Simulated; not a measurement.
# Rhenium, fcc: HSE06 after PBE

How do the levels change when part of the exchange is made exact, and what does it cost? Spin polarisation is left out. The cell comes from an earlier PBE relaxation. Exact exchange is dear, so the k-mesh is coarse, and PBE is run on the same mesh for comparison.

Program: an electronic-structure code. Level of theory: DFT, plane waves (420 eV) with PBE-made PAW files, scalar-relativistic; functionals as named at each step. These are calculated values, not measurements.

## Step 1: The starting structure

The structure is cubic, space group Fm-3m (No. 225). Conventional cell: a = 3.915 Å, b = 3.915 Å, c = 3.915 Å, α = 90.00°, β = 90.00°, γ = 90.00°. Re (site symmetry m-3m) is surrounded by 12 Re at 2.77 Å.

Coordinates:

```
CELL_PARAMETERS angstrom
0.00000 1.95770 1.95770
1.95770 0.00000 1.95770
1.95770 1.95770 0.00000
ATOMIC_POSITIONS crystal
Re 0.00000 0.00000 0.00000
```

## Step 2: PBE, coarse mesh

The run with PBE.

File input.yaml:

```yaml
crystal:
  lattice:
    - [0.0, 1.9576958147, 1.9576958147]
    - [1.9576958147, 0.0, 1.9576958147]
    - [1.9576958147, 1.9576958147, 0.0]
  atoms:
    - { symbol: Re, position: [0.0, 0.0, 0.0] }
hamiltonian:
  xc: pbe
  pseudopotentials:
    kind: paw
    paw:
      Re: "pseudopotentials/Re.paw"
basis:
  ecutwfc: 420
  fft_grid_basis: typed
kpoints:
  mp_grid: { grid: [7, 7, 7], shift: [0, 0, 0] }
magnetization:
  spin_polarized: false
scf:
  occupations: { method: fermi_dirac, width: 0.1 }
output:
  write_density: true
  write_potential: true
  elf: true
  volumetric_format: npy
```

The run is started by

```console
dft run input.yaml --threads 4 --pin off --max-ram 8192MiB --backend cpu --events-out ev --progress --plain --runs-dir out
```

The program printed, cut to the lines that bear on the results:

```text
Warning: RAYON_NUM_THREADS=4 ignored (pool sized by the plan → 4); use --threads N
[...]
Pseudopotentials: kind: paw
Pseudopotential: Re, paw, valence charge 15, recommended cutoff 420 eV (normal), <dir>
Functional definition: PBE
[...]
Crystal: 1 atoms, lattice volume = 15.006 Å³
Basis set: ecut = 420 eV, 283 PW (Γ)
Bands: 12, of which v1, the nominal top of the filled ones, is band 8 counted from 1 (7 counted from 0)
Symmetry: 48 space group operations
Space group: Fm-3m (ITA 225), of the structure as read, at distance tolerance 2.5e-5 Å
k-points: 20 of 343
[...]
SCF iter   1: F=—  HF=-10868.042981 eV  |F-HF|=—  |Δ(HF+E_count)|=         —  Δρ=5.09e-3  dr2=1.68e-3  ethr=1.77e-3  ⟨swp⟩=5.0  Hψ=1269  notcnv=0
[...]
SCF iter   6: F=-10868.043539 eV  HF=-10868.043539 eV  |F-HF|=3.64e-12  |Δ(HF+E_count)|=  1.11e-10  Δρ=3.58e-7  dr2=3.83e-12  ethr=2.04e-12  ⟨swp⟩=1.1  Hψ=723  notcnv=0
[...]
SCF converged after 6 iterations
Free energy (F): -10868.043539 eV
[...]
E sigma→0 (E₀):  -10868.027409 eV
Entropy (-TS):   -0.032260 eV (-32.260 meV/atom)
Fermi energy:    23.780395 eV
[...]
--- Band table (eV; the first three rows and the last of 20) ---
  k-point 0: bands = ["-56.3380", "-17.6505", "-17.6505", "-17.6505", "13.7151", "21.8541", "21.8541", "21.8541", "24.9699", "24.9699", "36.7180", "42.2006"]
[...]
```

Run time: 0.27 s. Hardware: 4 threads of Arm Neoverse V1, shared host; peak memory 0.25 GiB.

Axes a, b and c in the maps are those of the conventional cell.

Density in the ac plane at y = 0.000 (fractional), which holds Re.

Ten even steps from ' ' (0.20 e/Å³) to '@' (6.85 e/Å³):
```
@@@@%%**==..                          ::==**%%@@
%%%%##++::..                          ..--++##%%
++++==::..                              ..::==++
::::....                                  ....::
                                                
                  ....::::::....                
                ..::==++++++==::..              
              ..::++##%%%%%%##++--..            
              ..==**%%@@@@@@%%**==::            
              ::==##@@@@@@@@@@##==::            
              ::==**%%@@@@@@%%**==..            
              ..--++##%%%%%%##++::..            
                ..::==++++++==::..              
                  ....::::::....                
                                                
::::....                                  ....::
++++==::..                              ..::==++
%%%%##++--..                          ..::++##%%
@@@@%%**==::                          ..==**%%@@
@@@@@@##==::                          ::==##@@@@
```
Columns run along a and rows up along c, over one cell in 24 and 20 even steps from the bottom left corner. Atoms in the plane (fractional): Re at (0.00, 0.00), Re at (0.50, 0.50).

ELF in the same plane.

Ten even steps from '0' (0.21) to '9' (0.72):
```
579973000111111110047986
999852011221112211036899
997631122211011222113678
543211232100000123211234
100012321000100112321100
000123211234543211232100
011222113679987631122211
112211025899999863011221
111100037997568974001111
111100148984048984100111
111110047986579973000111
112211036899999852011221
011222113678997631122211
000123211234543211232100
100112321100100012321000
543211232100000123211234
987631122211011222113679
999863011221112211025899
568974001111111100037997
048984100111111100148984
```
Columns run along a and rows up along c, over one cell in 24 and 20 even steps from the bottom left corner. Atoms in the plane (fractional): Re at (0.00, 0.00), Re at (0.50, 0.50).

Both are smooth PAW fields of the valence electrons: close to the nuclei they are not physical.

## Step 3: HSE06, coarse mesh

The run with HSE06.

Changes to input.yaml since step 2:

```diff
@@ -8,3 +8,3 @@
 hamiltonian:
-  xc: pbe
+  xc: hse06
   pseudopotentials:
@@ -22,6 +22 @@
   occupations: { method: fermi_dirac, width: 0.1 }
-output:
-  write_density: true
-  write_potential: true
-  elf: true
-  volumetric_format: npy
```

The run is started by

```console
dft run input.yaml --threads 4 --pin off --max-ram 8192MiB --backend cpu --events-out ev --progress --plain --runs-dir out
```

The program printed, cut to the lines that bear on the results:

```text
Warning: RAYON_NUM_THREADS=4 ignored (pool sized by the plan → 4); use --threads N
[...]
[... 2 set-up lines as earlier in the session ...]
Functional definition: HSE06
[...]
Crystal: 1 atoms, lattice volume = 15.006 Å³
Basis set: ecut = 420 eV, 283 PW (Γ)
Bands: 12, of which v1, the nominal top of the filled ones, is band 8 counted from 1 (7 counted from 0)
[... 2 set-up lines as earlier in the session ...]
k-points: 20 of 343
[...]
SCF iter   1: F=—  HF=-10868.045003 eV  |F-HF|=—  |Δ(HF+E_count)|=         —  Δρ=6.19e-3  dr2=2.81e-3  ethr=1.77e-3  ⟨swp⟩=6.4  Hψ=977  notcnv=0
[...]
Frozen-core exchange: fock
[...]
SCF 2 stopped early in 6 iterations: F = -10869.041229 eV  dr2 = 3.89e-7
hybrid outer 1: dexx = +2.324e-3 eV, tail = 9.65e-6 eV
[...]
Frozen-core exchange: fock
[...]
hybrid outer 2: dexx = +3.808e-7 eV, tail = 1.40e-8 eV, Δε = 2.36e-3 eV (about 8.68e-5 eV left of the loop's levels)
hybrid SCF converged: 2 outer / 9 inner (+6 warm-up), last move |dexx| = 3.81e-7 eV, tail = 1.40e-8 eV
Stability not checked: this state was not tested for a lower state beside it, because the functional holds exact exchange (a hybrid, or Hartree-Fock), whose exchange loop this test does not read (fock_operator; see scf.lower_state_search)
Free energy (F): -10869.041343 eV
Frozen-core exchange: fock
[...]
E sigma→0 (E₀):  -10869.025755 eV
Entropy (-TS):   -0.031177 eV (-31.177 meV/atom)
Fermi energy:    23.704062 eV
[...]
--- Band table (eV; the first three rows and the last of 20) ---
  k-point 0: bands = ["-60.7124", "-20.4972", "-20.4972", "-20.4972", "12.2803", "21.2539", "21.2539", "21.2539", "25.2253", "25.2253"]
[...]
  guard bands above this table: 2 of the run's 12 bands. The solve was not asked for them (output.publish_guard_bands: true or output.eigenvalues: true publishes all)
```

It took 3.6 s on 4 threads of Arm Neoverse V1, shared host; peak memory 0.67 GiB.

## Step 4: The functionals compared

```
functional               gap on the mesh  Fermi energy (eV)  SCF cycles  exchange loops  CPU time
       PBE  none (levels filled in part)             23.780           6               -    0.57 s
     HSE06  none (levels filled in part)             23.704          15               2     9.5 s
```

## Step 5: Summary of results

| quantity | value |
| --- | --- |
| PBE: gap | none (levels filled in part) |
| HSE06: gap | none (levels filled in part) |
| HSE06: SCF cycles, exchange loops | 15, 2 |
| HSE06: CPU time over that of PBE | 17 |
| HSE06: relative to hcp | +74 meV/atom |

What this shows: Both PBE and HSE06 leave levels filled in part. HSE06 cost 17 times the CPU time of PBE. The exchange operator of HSE06 was renewed in 2 outer loops. To compare with dense-mesh energies, the change of PBE from this mesh and smearing to its dense run (+14.3 meV/atom, from a run not shown) is added. Under HSE06 it lies 74 meV/atom above hcp (computed apart in the same way); on such meshes a few tens of meV are uncertain for metals. The total energies in the logs cannot be compared from one functional to another.
